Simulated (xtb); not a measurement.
# C2H9BrSi2 (SMILES C[SiH](C)[SiH2]Br): GFN2-xTB

What is the vertical singlet–triplet gap of C2H9BrSi2 at GFN2-xTB? 

The results are computed with xtb 6.7.1.

7 further runs of the same task are left out: 7 set aside as unsound or not needed.

## 1. The system as given

C2H9BrSi2: 14 atoms, total charge 0, spin state singlet. As SMILES, `C[SiH](C)[SiH2]Br`. The coordinates come from a GFN2-xTB relaxation. This is one conformer, not always the lowest.

Bond lengths: C1–Si2 1.902 Å, Si2–C3 1.902 Å, Si2–Si4 2.322 Å, Si4–Br5 2.243 Å, C1–H6 1.087 Å, C1–H7 1.087 Å, C1–H8 1.087 Å, Si2–H9 1.475 Å, C3–H10 1.087 Å, C3–H11 1.087 Å, C3–H12 1.087 Å, Si4–H13 1.462 Å, Si4–H14 1.462 Å. Some angles: C1–Si2–C3 109.4°, C1–Si2–Si4 110.1°, C3–Si2–Si4 110.1°, Si2–Si4–Br5 109.8°, C1–Si2–H9 109.5°, C3–Si2–H9 109.5°, Si4–Si2–H9 108.4°, Si2–C1–H6 111.2°, Si2–C1–H7 111.4°, Si2–C1–H8 111.4°.

## 2. Energy and forces at GFN2-xTB

Contents of struc.xyz:

```xyz
14

C     -0.55230000    -0.51491000     1.71798000
Si     0.02491000    -0.65042000    -0.08918000
C      1.85763000    -0.15567000    -0.20464000
Si    -1.26014000     0.73145000    -1.44207000
Br    -1.03092000     2.86323000    -0.78415000
H      0.04252000    -1.14981000     2.36934000
H     -0.46670000     0.50424000     2.08696000
H     -1.59065000    -0.81701000     1.82711000
H     -0.13981000    -2.04047000    -0.55457000
H      2.01296000     0.86995000     0.12182000
H      2.47736000    -0.79517000     0.41832000
H      2.22734000    -0.23508000    -1.22362000
H     -2.71169000     0.56525000    -1.38943000
H     -0.89051000     0.82441000    -2.85387000
```

Started as:

```
$ xtb struc.xyz --grad --uhf 0 | tee xtb.out
```

The program printed:

```text
* xtb version 6.7.1
[...]
          :  # basis functions                  47          :
[...]
          :  # electrons                        32          :
[...]
          :  Hamiltonian                  GFN2-xTB          :
[...]
          :  net charge                          0          :
          :  unpaired electrons                  0          :
[...]
   *** convergence criteria satisfied after 16 iterations ***
[...]
         ::                     SUMMARY                     ::
         :::::::::::::::::::::::::::::::::::::::::::::::::::::
         :: total energy             -16.442482013064 Eh    ::
         :: gradient norm              0.000544256647 Eh/a0 ::
         :: HOMO-LUMO gap              4.342917511597 eV    ::
         ::.................................................::
         :: SCC energy               -16.609858322201 Eh    ::
         :: -> isotropic ES            0.031268976178 Eh    ::
         :: -> anisotropic ES         -0.002371699434 Eh    ::
         :: -> anisotropic XC         -0.007813200229 Eh    ::
         :: -> dispersion             -0.010427136907 Eh    ::
         :: repulsion energy           0.167376309137 Eh    ::
         :: add. restraining           0.000000000000 Eh    ::
         :: total charge               0.000000000000 e     ::
         :::::::::::::::::::::::::::::::::::::::::::::::::::::
[...]
        16        2.0000           -0.3825443             -10.4096 (HOMO)
        17                         -0.2229451              -6.0666 (LUMO)
[...]
     #   Z          covCN         q      C6AA      α(0)
     1   6 C        3.649    -0.202    24.866     7.164
     2  14 Si       3.604     0.401   100.503    19.251
     3   6 C        3.649    -0.202    24.865     7.164
     4  14 Si       3.603     0.419   100.062    19.210
     5  35 Br       0.828    -0.265   192.196    22.352
     6   1 H        0.925     0.031     2.569     2.507
     7   1 H        0.925     0.039     2.457     2.451
     8   1 H        0.925     0.023     2.689     2.564
     9   1 H        0.915    -0.119     6.286     3.921
    10   1 H        0.925     0.040     2.453     2.449
    11   1 H        0.925     0.031     2.569     2.507
    12   1 H        0.925     0.023     2.687     2.563
    13   1 H        0.919    -0.110     5.930     3.809
    14   1 H        0.919    -0.110     5.937     3.811
[...]
     #   Z sym  total        # sym  WBO       # sym  WBO       # sym  WBO
 ---------------------------------------------------------------------------
     1   6 C    3.979 --     8 H    0.990     6 H    0.986     7 H    0.984
                             2 Si   0.918
     2  14 Si   3.673 --     3 C    0.919     1 C    0.918     9 H    0.884
                             4 Si   0.799
     3   6 C    3.979 --    12 H    0.990    11 H    0.986    10 H    0.984
                             2 Si   0.919
     4  14 Si   3.752 --     5 Br   1.073    14 H    0.889    13 H    0.889
                             2 Si   0.799
     5  35 Br   1.161 --     4 Si   1.073
     6   1 H    0.999 --     1 C    0.986
     7   1 H    0.998 --     1 C    0.984
     8   1 H    0.999 --     1 C    0.990
     9   1 H    0.986 --     2 Si   0.884
[...]
molecular dipole:
                 x           y           z       tot (Debye)
 q only:        0.112      -0.979      -0.033
   full:        0.158      -2.292      -0.202       5.861
molecular quadrupole (traceless):
[...]
          | TOTAL ENERGY              -16.442482013064 Eh   |
          | GRADIENT NORM               0.000544256647 Eh/α |
          | HOMO-LUMO GAP               4.342917511597 eV   |
           -------------------------------------------------
[...]
```

Standard error:

```text
normal termination of xtb
```

Wall time 0.051 s (1 thread of Intel Xeon Platinum 8259CL at 2.50GHz (Skylake/Cascade Lake), shared host).

## 3. The triplet

Contents of input.xyz:

```xyz
14

C     -0.552300    -0.514910     1.717980
Si     0.024910    -0.650420    -0.089180
C      1.857630    -0.155670    -0.204640
Si    -1.260140     0.731450    -1.442070
Br    -1.030920     2.863230    -0.784150
H      0.042520    -1.149810     2.369340
H     -0.466700     0.504240     2.086960
H     -1.590650    -0.817010     1.827110
H     -0.139810    -2.040470    -0.554570
H      2.012960     0.869950     0.121820
H      2.477360    -0.795170     0.418320
H      2.227340    -0.235080    -1.223620
H     -2.711690     0.565250    -1.389430
H     -0.890510     0.824410    -2.853870
```

Started as:

```
$ xtb --uhf 2 --grad --json -- input.xyz | tee xtb.out
```

The program printed, cut to the lines that bear on the results:

```text
* xtb version 6.7.1
[...]
          :  # basis functions                  47          :
[...]
          :  # electrons                        32          :
[...]
          :  Hamiltonian                  GFN2-xTB          :
[...]
          :  net charge                          0          :
          :  unpaired electrons                  2          :
[...]
   *** convergence criteria satisfied after 19 iterations ***
[...]
         ::                     SUMMARY                     ::
         :::::::::::::::::::::::::::::::::::::::::::::::::::::
         :: total energy             -16.282750885376 Eh    ::
         :: gradient norm              0.056385458999 Eh/a0 ::
         :: HOMO-LUMO gap              0.390658106908 eV    ::
         ::.................................................::
         :: SCC energy               -16.450127194513 Eh    ::
         :: -> isotropic ES            0.024429952324 Eh    ::
         :: -> anisotropic ES          0.000768246355 Eh    ::
         :: -> anisotropic XC         -0.010503255189 Eh    ::
         :: -> dispersion             -0.010226471618 Eh    ::
         :: repulsion energy           0.167376309137 Eh    ::
         :: add. restraining           0.000000000000 Eh    ::
         :: total charge               0.000000000006 e     ::
         :::::::::::::::::::::::::::::::::::::::::::::::::::::
[...]
        17        0.9995           -0.2131467              -5.8000 (HOMO)
        18        0.0005           -0.1987903              -5.4094 (LUMO)
[...]
molecular dipole:
                 x           y           z       tot (Debye)
 q only:        0.158      -1.090       0.005
   full:        0.466      -2.101       0.209       5.496
molecular quadrupole (traceless):
[...]
          | TOTAL ENERGY              -16.282750885376 Eh   |
          | GRADIENT NORM               0.056385458999 Eh/α |
          | HOMO-LUMO GAP               0.390658106908 eV   |
           -------------------------------------------------
[...]
```

Standard error:

```text
normal termination of xtb
```

It took 0.054 s on 1 thread of Intel Xeon Platinum 8259CL at 2.50GHz (Skylake/Cascade Lake), shared host.

## 4. Results

Level: GFN2-xTB.

```
                                        quantity          value
                           singlet: total energy   -16.44248 Eh
                          singlet: dipole moment         5.86 D
                            singlet: HOMO energy      -10.41 eV
                            singlet: LUMO energy       -6.07 eV
                          singlet: HOMO–LUMO gap        4.34 eV
                      singlet: dispersion energy  -27.38 kJ/mol
               singlet: largest force on an atom     0.016 eV/Å
         singlet: mean polarisability (D4 model)    101.7 bohr³
                           triplet: total energy   -16.28275 Eh
                          triplet: dipole moment         5.50 D
            triplet: HOMO energy (partly filled)       -5.80 eV
                            triplet: LUMO energy       -5.41 eV
                      triplet: dispersion energy  -26.85 kJ/mol
               triplet: largest force on an atom     2.100 eV/Å
         triplet: mean polarisability (D4 model)    101.1 bohr³
vertical energy of the triplet above the singlet       4.347 eV
```

In words: The method runs without spin polarisation, so open shells lack the exchange term that lowers high spin: such gaps come out too high and can have the wrong sign. At this shape the triplet lies 4.35 eV (419 kJ/mol) above the singlet.
